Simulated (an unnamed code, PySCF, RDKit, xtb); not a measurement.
# InGeH5OF+: a search for the lowest isomer, part 2 of 2

Task: start from the formula InGeH5OF+ (charge +1), draw up candidate structures, narrow them down in stages, and characterise the one that lies lowest at 298.15 K.

xtb, the unnamed code and PySCF; isolated molecules.

**11. Last filter: a higher level**

Each finalist gets a single point at CCSD(T)/def2-SVP + MP2/def2-TZVPP - MP2/def2-SVP.

c859d, CCSD(T)/def2-SVP:

File input.yaml:

```yaml
crystal:
  periodic: [false, false, false]
  atoms:
    - symbol: F
      position_ang: [-1.229329, -0.185303, -0.291270]
    - symbol: Ge
      position_ang: [-1.096896, 1.581059, -0.154161]
    - symbol: In
      position_ang: [-1.711304, 1.971513, -2.675464]
    - symbol: O
      position_ang: [-1.871001, -0.264422, -2.800861]
    - symbol: H
      position_ang: [-2.078846, -0.924798, -3.475582]
    - symbol: H
      position_ang: [-1.677303, -0.695441, -1.941317]
    - symbol: H
      position_ang: [-2.076353, 2.508985, -4.242728]
    - symbol: H
      position_ang: [0.356187, 1.895307, 0.197910]
    - symbol: H
      position_ang: [-2.169819, 2.034910, 0.834306]
basis:
  gaussian: {orbitals: def2-SVP}
total_charge: 1
correlation: {method: ccsd_t, frozen_orbitals: {O: 1, Ge: 9, H: 0, F: 1, In: 4}}
```

On the command line:

```console
$ dft run input.yaml --threads 2 --pin off --max-ram 4350MiB --events-out events.jsonl --progress --plain --runs-dir runs
```

Log (excerpt; [...] marks lines left out):

```text
Warning: RAYON_NUM_THREADS=2 ignored (pool sized by the plan → 2); use --threads N
Functional definition: HF
  name "HF"
[...]
1166 factors; integrals over basis functions are off by at most 1.3e-3 eV
[...]
mean field -66428.72124207 eV, -2441.2104786416 hartree, gradient 5.8e-6 eV, S^2 0.000000; 0 other end points of the search recorded, 0 dependent functions left out
15 core orbitals not correlated: weight in the atoms' cores, before any rotation towards them, 1.000 or more for the frozen orbitals, at most 0.000 for the correlated occupied ones
reference -66428.72124207 eV, -2441.2104786416 hartree; 22, 22 occupied and 74, 74 virtual orbitals, 1166 factors
second order -18.74809914 eV of doubles, -0.00000000 eV of singles
cycle   1  -18.81889164 eV  change   -7.1e-2 eV  update   1.1e-1
[...]
cycle   9  -19.47723363 eV  change   -1.3e-5 eV  update   2.7e-5
perturbative correction -0.43492129 eV, -0.0159830625 hartree
Total energy: -66448.63339699 eV, -2441.9422368380 hartree
```

It took 20 s on 2 threads of AMD EPYC 7R43 (Zen 3), shared host; peak memory 0.6 GiB.

**12. c859d at MP2/def2-TZVPP**

File input.yaml:

```yaml
crystal:
  periodic: [false, false, false]
  atoms:
    - {symbol: F, position_ang: [-1.229329, -0.185303, -0.291270]}
    - {symbol: Ge, position_ang: [-1.096896, 1.581059, -0.154161]}
    - {symbol: In, position_ang: [-1.711304, 1.971513, -2.675464]}
    - {symbol: O, position_ang: [-1.871001, -0.264422, -2.800861]}
    - {symbol: H, position_ang: [-2.078846, -0.924798, -3.475582]}
    - {symbol: H, position_ang: [-1.677303, -0.695441, -1.941317]}
    - {symbol: H, position_ang: [-2.076353, 2.508985, -4.242728]}
    - {symbol: H, position_ang: [0.356187, 1.895307, 0.197910]}
    - {symbol: H, position_ang: [-2.169819, 2.034910, 0.834306]}
basis:
  gaussian: {orbitals: def2-TZVPP}
total_charge: 1
correlation: {method: mp2, frozen_orbitals: {O: 1, Ge: 9, H: 0, F: 1, In: 4}}
```

On the command line:

```console
$ dft run input.yaml --threads 2 --pin off --max-ram 4350MiB --events-out events.jsonl --progress --plain --runs-dir runs
```

Log (excerpt; [...] marks lines left out):

```text
Warning: RAYON_NUM_THREADS=2 ignored (pool sized by the plan → 2); use --threads N
Functional definition: HF
  name "HF"
[...]
1601 factors; integrals over basis functions are off by at most 1.1e-3 eV
[...]
mean field -66442.17029391 eV, -2441.7047221808 hartree, gradient 7.6e-6 eV, S^2 0.000000; 0 other end points of the search recorded, 0 dependent functions left out
15 core orbitals not correlated: weight in the atoms' cores, before any rotation towards them, 1.000 or more for the frozen orbitals, at most 0.000 for the correlated occupied ones
reference -66442.17029391 eV, -2441.7047221808 hartree; 22, 22 occupied and 193, 193 virtual orbitals, 1601 factors
second order -28.05780913 eV of doubles, -0.00000000 eV of singles
Total energy: -66470.22810305 eV, -2442.7358276482 hartree
```

Run time: 7.2 s. Hardware: 2 threads of AMD EPYC 7R43 (Zen 3), shared host; peak memory 0.62 GiB.

**13. c190b at CCSD(T)/def2-SVP**

File input.yaml:

```yaml
crystal:
  periodic: [false, false, false]
  atoms:
    - symbol: F
      position_ang: [-0.954694, -0.238734, -0.852849]
    - symbol: Ge
      position_ang: [-0.036138, -1.399313, 0.149575]
    - symbol: In
      position_ang: [-1.715187, 1.426057, 0.660793]
    - symbol: O
      position_ang: [-0.450563, -0.362899, 1.574681]
    - symbol: H
      position_ang: [-0.476104, 2.534958, 0.401156]
    - symbol: H
      position_ang: [-3.266599, 0.841184, 0.955302]
    - symbol: H
      position_ang: [-0.386469, -0.691789, 2.482101]
    - symbol: H
      position_ang: [-0.793069, -2.718753, 0.173156]
    - symbol: H
      position_ang: [1.428501, -1.262762, -0.232797]
basis:
  gaussian: {orbitals: def2-SVP}
total_charge: 1
correlation: {method: ccsd_t, frozen_orbitals: {O: 1, Ge: 9, H: 0, F: 1, In: 4}}
```

On the command line:

```console
$ dft run input.yaml --threads 2 --pin off --max-ram 4350MiB --events-out events.jsonl --progress --plain --runs-dir runs
```

Log (excerpt; [...] marks lines left out):

```text
Warning: RAYON_NUM_THREADS=2 ignored (pool sized by the plan → 2); use --threads N
Functional definition: HF
  name "HF"
[...]
1166 factors; integrals over basis functions are off by at most 1.4e-3 eV
[...]
mean field -66428.94958714 eV, -2441.2188701681 hartree, gradient 8.4e-6 eV, S^2 0.000000; 0 other end points of the search recorded, 0 dependent functions left out
15 core orbitals not correlated: weight in the atoms' cores, before any rotation towards them, 1.000 or more for the frozen orbitals, at most 0.000 for the correlated occupied ones
reference -66428.94958714 eV, -2441.2188701681 hartree; 22, 22 occupied and 74, 74 virtual orbitals, 1166 factors
second order -18.74143280 eV of doubles, -0.00000000 eV of singles
cycle   1  -18.74966336 eV  change   -8.2e-3 eV  update   1.1e-1
[...]
cycle   8  -19.43906784 eV  change    3.9e-5 eV  update   4.8e-5
perturbative correction -0.42865382 eV, -0.0157527373 hartree
Total energy: -66448.81730879 eV, -2441.9489954721 hartree
```

It took 20 s on 2 threads of AMD EPYC 7R43 (Zen 3), shared host; peak memory 0.6 GiB.

**14. The ranking**

Energies in kcal/mol from c190b; G adds the thermal terms to the CCSD(T)/def2-SVP + MP2/def2-TZVPP - MP2/def2-SVP energy.

| label | SMILES | spin | PBE0-D3(BJ)/def2-SVP | HF/def2-SVP | MP2/def2-SVP | CCSD(T)/def2-SVP + MP2/def2-TZVPP - MP2/def2-SVP | G | share at equilibrium | T1 |
| --- | --- | --- | --- | --- | --- | --- | --- | --- | --- |
| c190b | [OH]1[GeH2][F][InH2]1 ‡ | singlet | 0.0 | 0.0 | 0.0 | 0.0 | 0.0 | 72.6 % | 0.011 |
| c402a | [OH2+][In]([F])[GeH3] | singlet | 0.6 | 6.2 | 3.2 | 1.0 | 0.6 | 27.4 % | 0.013 |
| c859d | [OH2+][InH][GeH2][F] | singlet | -1.0 | 5.3 | 5.1 | 1.7 | 4.9 | < 0.1 % | 0.011 |

‡ marks the bonded skeleton alone, with all bonds drawn single: no Lewis structure was assigned that passes a check against the bond lengths.

Lowest found: c190b, `[OH]1[GeH2][F][InH2]1` ‡, a singlet of point group C1. Bond lengths: F1–Ge2 1.788 Å, F1–In3 2.375 Å, Ge2–O4 1.810 Å, In3–O4 2.374 Å, In3–H5 1.683 Å, In3–H6 1.684 Å, O4–H7 0.967 Å, Ge2–H8 1.521 Å, Ge2–H9 1.520 Å. Some angles: F1–Ge2–O4 87.3°, Ge2–F1–In3 105.2°, F1–In3–O4 63.0°, Ge2–O4–In3 104.5°, F1–Ge2–H8 108.4°, F1–Ge2–H9 107.2°, O4–Ge2–H8 111.7°, O4–Ge2–H9 111.5°, F1–In3–H5 97.3°, F1–In3–H6 99.4°.

```xyz
9

F    -0.9547   -0.2387   -0.8528
Ge   -0.0361   -1.3993    0.1496
In   -1.7152    1.4261    0.6608
O    -0.4506   -0.3629    1.5747
H    -0.4761    2.5350    0.4012
H    -3.2666    0.8412    0.9553
H    -0.3865   -0.6918    2.4821
H    -0.7931   -2.7188    0.1732
H     1.4285   -1.2628   -0.2328
```

‡ marks the bonded skeleton alone, with all bonds drawn single: no Lewis structure was assigned that passes a check against the bond lengths.

**15. Density, orbitals and dipole (PBE0/def2-TZVPD)**

File input.yaml:

```yaml
crystal:
  periodic: [false, false, false]
  atoms:
    - {symbol: F, position_ang: [-0.954694, -0.238734, -0.852849]}
    - {symbol: Ge, position_ang: [-0.036138, -1.399313, 0.149575]}
    - {symbol: In, position_ang: [-1.715187, 1.426057, 0.660793]}
    - {symbol: O, position_ang: [-0.450563, -0.362899, 1.574681]}
    - {symbol: H, position_ang: [-0.476104, 2.534958, 0.401156]}
    - {symbol: H, position_ang: [-3.266599, 0.841184, 0.955302]}
    - {symbol: H, position_ang: [-0.386469, -0.691789, 2.482101]}
    - {symbol: H, position_ang: [-0.793069, -2.718753, 0.173156]}
    - {symbol: H, position_ang: [1.428501, -1.262762, -0.232797]}
basis:
  gaussian:
    orbitals: def2-TZVPD
hamiltonian:
  xc: {name: PBE0}
output:
  forces: true
  orbitals: {seedname: orbitals}
total_charge: 1
```

On the command line:

```console
$ dft run input.yaml --threads 2 --pin off --max-ram 4350MiB --events-out events.jsonl --progress --plain --runs-dir runs
```

Log (excerpt; [...] marks lines left out):

```text
Warning: RAYON_NUM_THREADS=2 ignored (pool sized by the plan → 2); use --threads N
Functional definition: PBE0
  name "PBE0"
[...]
1575 factors; their error is unknown
[...]
mean field -66522.53875564 eV, -2444.6582086735 hartree, gradient 7.6e-5 eV, S^2 0.000000; 0 other end points of the search recorded, 0 dependent functions left out
[...]
reference -66522.53879654 eV, -2444.6582101764 hartree; 37, 37 occupied and 198, 198 virtual orbitals, 1575 factors
[...]
Atom 4 at    -0.476104     2.534958     0.401156 Å, force    -0.073632    -0.087392     0.017632 eV/Å
Atom 5 at    -3.266599     0.841184     0.955302 Å, force     0.110492     0.030182    -0.021114 eV/Å
Atom 6 at    -0.386469    -0.691789     2.482101 Å, force    -0.014251     0.034656    -0.226349 eV/Å
Atom 7 at    -0.793069    -2.718753     0.173156 Å, force     0.014336     0.007291    -0.008704 eV/Å
Atom 8 at     1.428501    -1.262762    -0.232797 Å, force    -0.012006    -0.003686     0.000606 eV/Å
Dipole moment:     0.238406    -0.405430     0.425117 e Å
```

Wall time 13 s (2 threads of AMD EPYC 7R43 (Zen 3), shared host); peak memory 0.8 GiB.

**16. Frequencies after a tight-binding relaxation (GFN2-xTB)**

File start.xyz:

```xyz
9
c190b
F     -0.954694    -0.238734    -0.852849
Ge    -0.036138    -1.399313     0.149575
In    -1.715187     1.426057     0.660793
O     -0.450563    -0.362899     1.574681
H     -0.476104     2.534958     0.401156
H     -3.266599     0.841184     0.955302
H     -0.386469    -0.691789     2.482101
H     -0.793069    -2.718753     0.173156
H      1.428501    -1.262762    -0.232797
```

On the command line:

```console
$ xtb start.xyz --gfn 2 --ohess tight --chrg 1
```

Log (excerpt; [...] marks lines left out):

```text
[...]
         ::                     SUMMARY                     ::
         :::::::::::::::::::::::::::::::::::::::::::::::::::::
         :: total energy             -14.116829593207 Eh    ::
         :: gradient norm              0.000142434798 Eh/a0 ::
         :: HOMO-LUMO gap              3.719703189887 eV    ::
         ::.................................................::
         :: SCC energy               -14.158395416458 Eh    ::
         :: -> isotropic ES            0.114463955101 Eh    ::
         :: -> anisotropic ES         -0.007909365635 Eh    ::
         :: -> anisotropic XC          0.000823120966 Eh    ::
         :: -> dispersion             -0.003972237552 Eh    ::
         :: repulsion energy           0.041565823251 Eh    ::
         :: add. restraining           0.000000000000 Eh    ::
         :: total charge               1.000000000000 e     ::
         :::::::::::::::::::::::::::::::::::::::::::::::::::::
[...]
          | TOTAL ENERGY              -14.116829593207 Eh   |
          | TOTAL ENTHALPY            -14.068748336819 Eh   |
          | TOTAL FREE ENERGY         -14.113341541544 Eh   |
          | GRADIENT NORM               0.000142443078 Eh/α |
[...]
```

**17. Electronic excitations (TD-B3LYP/def2-SVPD)**

An in-house driver calls PySCF's response routines at TD-B3LYP/def2-SVPD; it has no typed input.

Log:

```text
coarse grid: 38344 points
cycle   1  E = -2441.9366660523  dE = -1.900e+01  |g| = 2.530e+00  |ddm| = 1.460e+01
cycle   2  E = -2374.0895156139  dE =  6.785e+01  |g| = 9.015e+00  |ddm| = 2.597e+01
cycle   3  E = -2444.5176081699  dE = -7.043e+01  |g| = 1.053e+00  |ddm| = 2.515e+01
cycle   4  E = -2444.5459074651  dE = -2.830e-02  |g| = 1.069e+00  |ddm| = 2.523e+00
cycle   5  E = -2444.7381562699  dE = -1.922e-01  |g| = 1.091e-01  |ddm| = 8.575e-01
cycle   6  E = -2444.7407748746  dE = -2.619e-03  |g| = 5.090e-02  |ddm| = 1.922e-01
cycle   7  E = -2444.7411628008  dE = -3.879e-04  |g| = 2.412e-02  |ddm| = 7.659e-02
cycle   8  E = -2444.7412529191  dE = -9.012e-05  |g| = 1.196e-02  |ddm| = 2.831e-02
cycle   9  E = -2444.7412747419  dE = -2.182e-05  |g| = 1.695e-03  |ddm| = 9.706e-03
cycle  10  E = -2444.7412755582  dE = -8.163e-07  |g| = 1.878e-04  |ddm| = 2.869e-03
final grid: 76760 points
cycle  11  E = -2444.7413283767  dE = -2.016e-07  |g| = 2.934e-04  |ddm| = 3.795e-03
cycle  12  E = -2444.7413283603  dE =  1.639e-08  |g| = 4.359e-04  |ddm| = 6.134e-04
cycle  13  E = -2444.7413283916  dE = -3.122e-08  |g| = 4.970e-05  |ddm| = 3.538e-04
cycle  14  E = -2444.7413283920  dE = -4.375e-10  |g| = 6.009e-06  |ddm| = 7.438e-05
converged SCF energy = -2444.7413283920

Static polarisability (au): isotropic 59.816, principal 49.784 63.920 65.745

Singlet excitations
state   eV       nm        f      main configurations
  1   6.0048    206.5   0.00091   H->L 0.97
  2   6.9245    179.1   0.00320   H-1->L 0.79, H->L+1 0.12
  3   7.0838    175.0   0.00015   H->L+1 0.79, H-1->L 0.08
  4   7.2912    170.0   0.00038   H->L+2 0.83, H-1->L 0.10
  5   7.5744    163.7   0.03700   H-2->L 0.97
  6   8.0091    154.8   0.14991   H->L+4 0.46, H->L+3 0.43
  7   8.0573    153.9   0.01226   H-1->L+1 0.57, H-1->L+2 0.17, H-3->L 0.17
  8   8.1032    153.0   0.00482   H-3->L 0.36, H-1->L+1 0.33, H-1->L+2 0.25

Triplet excitations (Tamm-Dancoff, eV): 5.6703 5.9327 6.5486
```

The roots found:

| excited state | energy (eV) | strength |
| --- | --- | --- |
| 1 | 6.005 | 0.0009 |
| 2 | 6.925 | 0.0032 |
| 3 | 7.084 | 0.0001 |
| 4 | 7.291 | 0.0004 |
| 5 | 7.574 | 0.0370 |
| 6 | 8.009 | 0.1499 |
| 7 | 8.057 | 0.0123 |
| 8 | 8.103 | 0.0048 |

**18. One electron fewer at the same geometry (PBE0/def2-TZVPD)**

Edit input.yaml of step 15 so:

```diff
@@ -13,9 +13,5 @@
 basis:
-  gaussian:
-    orbitals: def2-TZVPD
-hamiltonian:
-  xc: {name: PBE0}
-output:
-  forces: true
-  orbitals: {seedname: orbitals}
-total_charge: 1
+  gaussian: {orbitals: def2-TZVPD}
+total_charge: 2
+magnetization: {spin_polarized: true, initial_magnetization: 1}
+hamiltonian: {xc: {name: PBE0}}
```

On the command line:

```console
$ dft run input.yaml --threads 2 --pin off --max-ram 4350MiB --events-out events.jsonl --progress --plain --runs-dir runs
```

Log (excerpt; [...] marks lines left out):

```text
Warning: RAYON_NUM_THREADS=2 ignored (pool sized by the plan → 2); use --threads N
Functional definition: PBE0
  name "PBE0"
[...]
1575 factors; their error is unknown
[...]
mean field -66506.89342811 eV, -2444.0832534914 hartree, gradient 5.4e-5 eV, S^2 0.768273; 2 other end points of the search recorded, 0 dependent functions left out
reference -66506.89346453 eV, -2444.0832548301 hartree; 37, 36 occupied and 198, 199 virtual orbitals, 1575 factors
Total energy: -66506.89346453 eV, -2444.0832548301 hartree
```

Run time: 23 s. Hardware: 2 threads of AMD EPYC 7R43 (Zen 3), shared host; peak memory 1 GiB.

Difference from the parent: 15.65 eV.

**19. One electron more at the same geometry (PBE0/def2-TZVPD)**

Edit input.yaml of step 18 so:

```diff
@@ -13,5 +13,10 @@
 basis:
-  gaussian: {orbitals: def2-TZVPD}
-total_charge: 2
-magnetization: {spin_polarized: true, initial_magnetization: 1}
-hamiltonian: {xc: {name: PBE0}}
+  gaussian:
+    orbitals: def2-TZVPD
+scf:
+  lower_state_search: "off"
+magnetization:
+  spin_polarized: true
+  initial_magnetization: 1
+hamiltonian:
+  xc: pbe0
```

On the command line:

```console
$ dft run input.yaml --threads 2 --pin off --max-ram 4350MiB --events-out events.jsonl --progress --plain --runs-dir runs
```

Log (excerpt; [...] marks lines left out):

```text
Warning: RAYON_NUM_THREADS=2 ignored (pool sized by the plan → 2); use --threads N
Functional definition: PBE0
  name "PBE0"
[...]
1575 factors; their error is unknown
[...]
mean field -66527.07729786 eV, -2444.8249970236 hartree, gradient 7.9e-6 eV, S^2 0.753547; 0 other end points of the search recorded, 0 dependent functions left out
reference -66527.07734962 eV, -2444.8249989258 hartree; 38, 37 occupied and 197, 198 virtual orbitals, 1575 factors
Total energy: -66527.07734962 eV, -2444.8249989258 hartree
Checks for a lower state left out: stability, starts, cluster_reference, orbital_swaps, neighbouring_geometries, increment
```

Run time: 13 s. Hardware: 2 threads of AMD EPYC 7R43 (Zen 3), shared host; peak memory 0.89 GiB.

Parent less the species with the added electron: 4.54 eV.

**20. The triplet at the same geometry (PBE0/def2-TZVPD)**

Edit input.yaml of step 19 so:

```diff
@@ -15,8 +15,7 @@
     orbitals: def2-TZVPD
-scf:
-  lower_state_search: "off"
+total_charge: 1
 magnetization:
   spin_polarized: true
-  initial_magnetization: 1
+  initial_magnetization: 2
 hamiltonian:
-  xc: pbe0
+  xc: {name: PBE0}
```

On the command line:

```console
$ dft run input.yaml --threads 2 --pin off --max-ram 4350MiB --events-out events.jsonl --progress --plain --runs-dir runs
```

Log (excerpt; [...] marks lines left out):

```text
Warning: RAYON_NUM_THREADS=2 ignored (pool sized by the plan → 2); use --threads N
Functional definition: PBE0
  name "PBE0"
[...]
1575 factors; their error is unknown
[...]
mean field -66516.61618158 eV, -2444.4405580913 hartree, gradient 8.4e-6 eV, S^2 2.030403; 7 other end points of the search recorded, 0 dependent functions left out
reference -66516.61623868 eV, -2444.4405601898 hartree; 38, 36 occupied and 197, 199 virtual orbitals, 1575 factors
Total energy: -66516.61623868 eV, -2444.4405601898 hartree
```

Wall time 1.7 min (2 threads of AMD EPYC 7R43 (Zen 3), shared host); peak memory 1.5 GiB.

It lies 5.92 eV above the singlet.

**21. Summary of results**

What follows sums up all 2 parts.

| quantity | value |
| --- | --- |
| lowest structure found | [OH]1[GeH2][F][InH2]1 ‡, singlet, C1 |
| next finalist | [OH2+][In]([F])[GeH3], singlet, 0.6 kcal/mol higher in G |
| share at equilibrium, among the finalists | 72.6 % |
| funnel | 48 starts, 30 minima at GFN2-xTB, 19 screening runs, 1 rescued, 6 relaxed, 3 ranked |
| harmonic wavenumbers, lowest and highest (PBE0-D3(BJ)/def2-SVP) | 57 and 3863 cm⁻¹ |
| rotational constants, same geometry | 0.2485, 0.03134, 0.02871 cm⁻¹ |
| HOMO energy (PBE0/def2-TZVPD) | -13.50 eV |
| LUMO energy (PBE0/def2-TZVPD) | -6.04 eV |
| HOMO–LUMO gap (PBE0/def2-TZVPD) | 7.46 eV |
| lowest excitation (TD-B3LYP/def2-SVPD) | 6.00 eV (f = 0.001) |
| strongest of the states computed, same level | 8.01 eV (f = 0.150) |
| lowest triplet excitation, same level, Tamm-Dancoff | 5.67 eV |
| vertical ionisation energy | 15.65 eV |
| vertical recombination energy (electron added) | 4.54 eV |
| vertical triplet less singlet | +5.92 eV |

**Reading.** `[OH]1[GeH2][F][InH2]1` ‡ comes out lowest. Its margin of 0.6 kcal/mol is inside the likely error of CCSD(T)/def2-SVP + MP2/def2-TZVPP - MP2/def2-SVP with harmonic terms (about 1.5 kcal/mol), so the order of the first two is not settled. HF/def2-SVP and MP2/def2-SVP already put its bonding pattern lowest among the structures in one piece; PBE0-D3(BJ)/def2-SVP favours the singlet [OH2+][InH][GeH2][F]. Spin-orbit coupling, which matters for elements this heavy, is left out. 4 minima inside the window were never screened. The search is not exhaustive (a finite list of starts, one conformer a finalist), so a lower isomer can't be ruled out. Patterns outside the rules of the enumeration were met only by chance.

‡ marks the bonded skeleton alone, with all bonds drawn single: no Lewis structure was assigned that passes a check against the bond lengths.
